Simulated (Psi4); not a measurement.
# SnH2O2 (SMILES [OH][Sn][OH]): TPSS/def2-TZVPP (core potential, sweep point 4)

What is the vertical singlet–triplet gap of SnH2O2 at TPSS/def2-TZVPP (core potential, sweep point 4)? Input form: a Python script.

Program for the calculation: Psi4 1.11.

### 1 The structure to begin with

SnH2O2: 5 atoms, total charge 0, spin state singlet. SMILES: `[OH][Sn][OH]`. The coordinates come from a PBE0-D4/def2-TZVP relaxation. This is one conformer, not always the lowest.

Bond lengths: O1–Sn2 1.987 Å, Sn2–O3 1.966 Å, O1–H4 0.960 Å, O3–H5 0.964 Å. Angles: O1–Sn2–O3 91.9°, Sn2–O1–H4 116.9°, Sn2–O3–H5 111.9°.

### 2 A single-point energy at TPSS/def2-TZVPP (core potential, sweep point 4)

Contents of h2o2sn.py:

```python
import psi4

psi4.set_memory('1600 MB')
psi4.set_num_threads(1)
psi4.set_output_file('psi4.out', False)

molecule = psi4.geometry("""
0 1
O     -1.86005742     0.33599330    -1.15991390
Sn    -0.29045091    -1.78371249     1.51348165
O      2.95137426     0.00548021     1.20205479
H     -3.59274731    -0.01058247    -1.57111830
H      2.88598974     1.31354863    -0.06292788
units bohr
symmetry c1
""")

psi4.set_options({
    'basis': 'def2-TZVPP',
    'puream': True,
    'scf_type': 'pk',
    'dft_radial_points': 99,
    'dft_spherical_points': 590,
})

E = psi4.energy("tpss", molecule=molecule)
print('E =', round(E, 9))
for k, v in sorted(psi4.core.scalar_variables().items()):
    print(f'{k:45s} {v:18.10f}')
```

The run is started by

```
python h2o2sn.py
```

psi4.out:

```text
[...]
    !!!  WARNING: ECP capability is in beta. Please check occupations closely.  !!!
[...]
  Running in c1 symmetry.
[...]
  Nuclear repulsion =  127.037901338857409
[...]
  Multiplicity = 1
[...]
  Nalpha       = 20
  Nbeta        = 20
[...]
    Number of basis functions: 140
[...]
 WARNING: Atomic UHF is not converging! Try casting from a smaller basis or call Rob at CCMST.
   -------------------------
[...]
   @RKS iter   1:  -365.34142346911534   -9.97730e-01   9.66616e-03 ADIIS/DIIS
[...]
   @RKS iter  10:  -366.01164087118906   -2.35221e-07   8.04188e-07 DIIS
[...]
    Orbital Energies [Eh]
    ---------------------
    Doubly Occupied:
       1A    -18.868536     2A    -18.863528     3A     -4.922836
       4A     -3.300563     5A     -3.292951     6A     -3.289630
       7A     -0.961012     8A     -0.954883     9A     -0.940740
      10A     -0.937859    11A     -0.932487    12A     -0.890478
      13A     -0.861383    14A     -0.465436    15A     -0.416502
      16A     -0.337069    17A     -0.281083    18A     -0.278954
      19A     -0.253234    20A     -0.233491
[...]
  @RKS Final Energy:  -366.01164087118906
   => Energetics <=
    Nuclear Repulsion Energy =            127.0379013388574094
    One-Electron Energy =                -839.0113413401143134
    Two-Electron Energy =                 381.9205826509106600
    DFT Exchange-Correlation Energy =     -35.9587835208427933
    Empirical Dispersion Energy =           0.0000000000000000
    VV10 Nonlocal Energy =                  0.0000000000000000
    Total Energy =                       -366.0116408711890585
[...]
 Multipole Moments:
 ------------------------------------------------------------------------------------
     Multipole            Electronic (a.u.)      Nuclear  (a.u.)        Total (a.u.)
 ------------------------------------------------------------------------------------
 L = 1.  Multiply by 2.5417464519 to convert [e a0] to [Debye]
 Dipole X            :         -7.1575789            6.3334203           -0.8241586
 Dipole Y            :        -19.0271245           18.6165279           -0.4105966
 Dipole Z            :         14.9478249          -14.9107793            0.0370456
 Magnitude           :                                                    0.9215201
[...]
```

On the terminal:

```text
E = -366.011640871
CURRENT ENERGY                                   -366.0116408712
CURRENT REFERENCE ENERGY                         -366.0116408712
DD SOLVATION ENERGY                                 0.0000000000
DFT FUNCTIONAL TOTAL ENERGY                      -366.0116408712
DFT TOTAL ENERGY                                 -366.0116408712
DFT VV10 ENERGY                                     0.0000000000
DFT XC ENERGY                                     -35.9587835208
GRID ELECTRONS ALPHA                               19.9999985791
GRID ELECTRONS BETA                                19.9999985791
GRID ELECTRONS TOTAL                               39.9999971583
NUCLEAR REPULSION ENERGY                          127.0379013389
ONE-ELECTRON ENERGY                              -839.0113413401
PCM POLARIZATION ENERGY                             0.0000000000
PE ENERGY                                           0.0000000000
SCF ITERATION ENERGY                             -366.0116408712
SCF ITERATIONS                                     10.0000000000
SCF TOTAL ENERGY                                 -366.0116408712
TWO-ELECTRON ENERGY                               381.9205826509
XC GRID RADIAL POINTS                              99.0000000000
XC GRID SPHERICAL POINTS                          590.0000000000
XC GRID TOTAL POINTS                           280670.0000000000
```

Run time: 62 s. Hardware: 1 thread of Intel Xeon Platinum 8124M at 3.00GHz (Skylake/Cascade Lake), shared host; peak memory 1.1 GiB.

### 3 The triplet, same level

Contents of job.py:

```python
import psi4

psi4.set_memory(1600000000)
psi4.set_num_threads(1)
psi4.core.set_output_file('run.log', False)

molecule = psi4.geometry("""
0 3
O     -1.86005742     0.33599330    -1.15991390
Sn    -0.29045091    -1.78371249     1.51348165
O      2.95137426     0.00548021     1.20205479
H     -3.59274731    -0.01058247    -1.57111830
H      2.88598974     1.31354863    -0.06292788
units au
symmetry c1
""")

options = {'basis': 'def2-TZVPP', 'reference': 'uks', 'puream': True, 'scf_type': 'pk', 'dft_radial_points': 99, 'dft_spherical_points': 590, 'maxiter': 100}
psi4.set_options(options)

e, wfn = psi4.energy("tpss", molecule=molecule, return_wfn=True)
print('E =', round(e, 9))
```

The run is started by

```
python job.py
```

run.log:

```text
[...]
    !!!  WARNING: ECP capability is in beta. Please check occupations closely.  !!!
[...]
  Running in c1 symmetry.
[...]
  Nuclear repulsion =  127.037901338857409
[...]
  Multiplicity = 3
[...]
  Nalpha       = 21
  Nbeta        = 19
[...]
    Number of basis functions: 140
[...]
 WARNING: Atomic UHF is not converging! Try casting from a smaller basis or call Rob at CCMST.
   -------------------------
[...]
   @UKS iter   1:  -365.32220495303824   -9.78512e-01   8.87814e-03 ADIIS/DIIS
[...]
   @UKS iter  12:  -365.89244486656742   -4.03556e-07   9.19428e-07 DIIS
[...]
   @S^2 Observed:                2.003276786E+00
[...]
    Orbital Energies [Eh]
    ---------------------
    Alpha Occupied:
       1A    -18.905152     2A    -18.885952     3A     -4.938263
       4A     -3.311892     5A     -3.310250     6A     -3.307604
       7A     -0.986954     8A     -0.969650     9A     -0.956724
      10A     -0.953003    11A     -0.951705    12A     -0.915427
      13A     -0.887753    14A     -0.490005    15A     -0.439397
      16A     -0.370050    17A     -0.312146    18A     -0.300826
      19A     -0.276598    20A     -0.273183    21A     -0.123085
    Alpha Virtual:
      22A     -0.056209    23A     -0.023244    24A      0.039308
      25A      0.070314    26A      0.085817    27A      0.099245
[...]
  @UKS Final Energy:  -365.89244486656742
   => Energetics <=
    Nuclear Repulsion Energy =            127.0379013388574094
    One-Electron Energy =                -838.2083326985423355
    Two-Electron Energy =                 381.2176946824539527
    DFT Exchange-Correlation Energy =     -35.9397081893364145
    Empirical Dispersion Energy =           0.0000000000000000
    VV10 Nonlocal Energy =                  0.0000000000000000
    Total Energy =                       -365.8924448665674163
  UHF NO Occupations:
  HONO-2 :   19  A 1.9992436
  HONO-1 :   20  A 1.0000000
[...]
 Multipole Moments:
 ------------------------------------------------------------------------------------
     Multipole            Electronic (a.u.)      Nuclear  (a.u.)        Total (a.u.)
 ------------------------------------------------------------------------------------
 L = 1.  Multiply by 2.5417464519 to convert [e a0] to [Debye]
 Dipole X            :         -7.1296943            6.3334203           -0.7962740
 Dipole Y            :        -18.8899412           18.6165279           -0.2734133
 Dipole Z            :         14.8299187          -14.9107793           -0.0808605
 Magnitude           :                                                    0.8457810
[...]
```

The script printed:

```text
E = -365.892444867
```

Run time: 99 s. Hardware: 1 thread of Intel Xeon Platinum 8124M at 3.00GHz (Skylake/Cascade Lake), shared host; peak memory 1.1 GiB.

### 4 What came out

Level: TPSS/def2-TZVPP (core potential, sweep point 4).

```
                                        quantity          value
                           singlet: total energy  -366.01164 Eh
                          singlet: dipole moment         2.34 D
                            singlet: HOMO energy       -6.35 eV
                            singlet: LUMO energy       -2.51 eV
                          singlet: HOMO–LUMO gap        3.84 eV
                           triplet: total energy  -365.89244 Eh
                          triplet: dipole moment         2.15 D
     triplet: HOMO energy (highest over α and β)       -3.35 eV
                                   triplet: ⟨S²⟩          2.003
vertical energy of the triplet above the singlet       3.243 eV
```

At this shape the triplet lies 3.24 eV (75 kcal/mol) above the singlet.
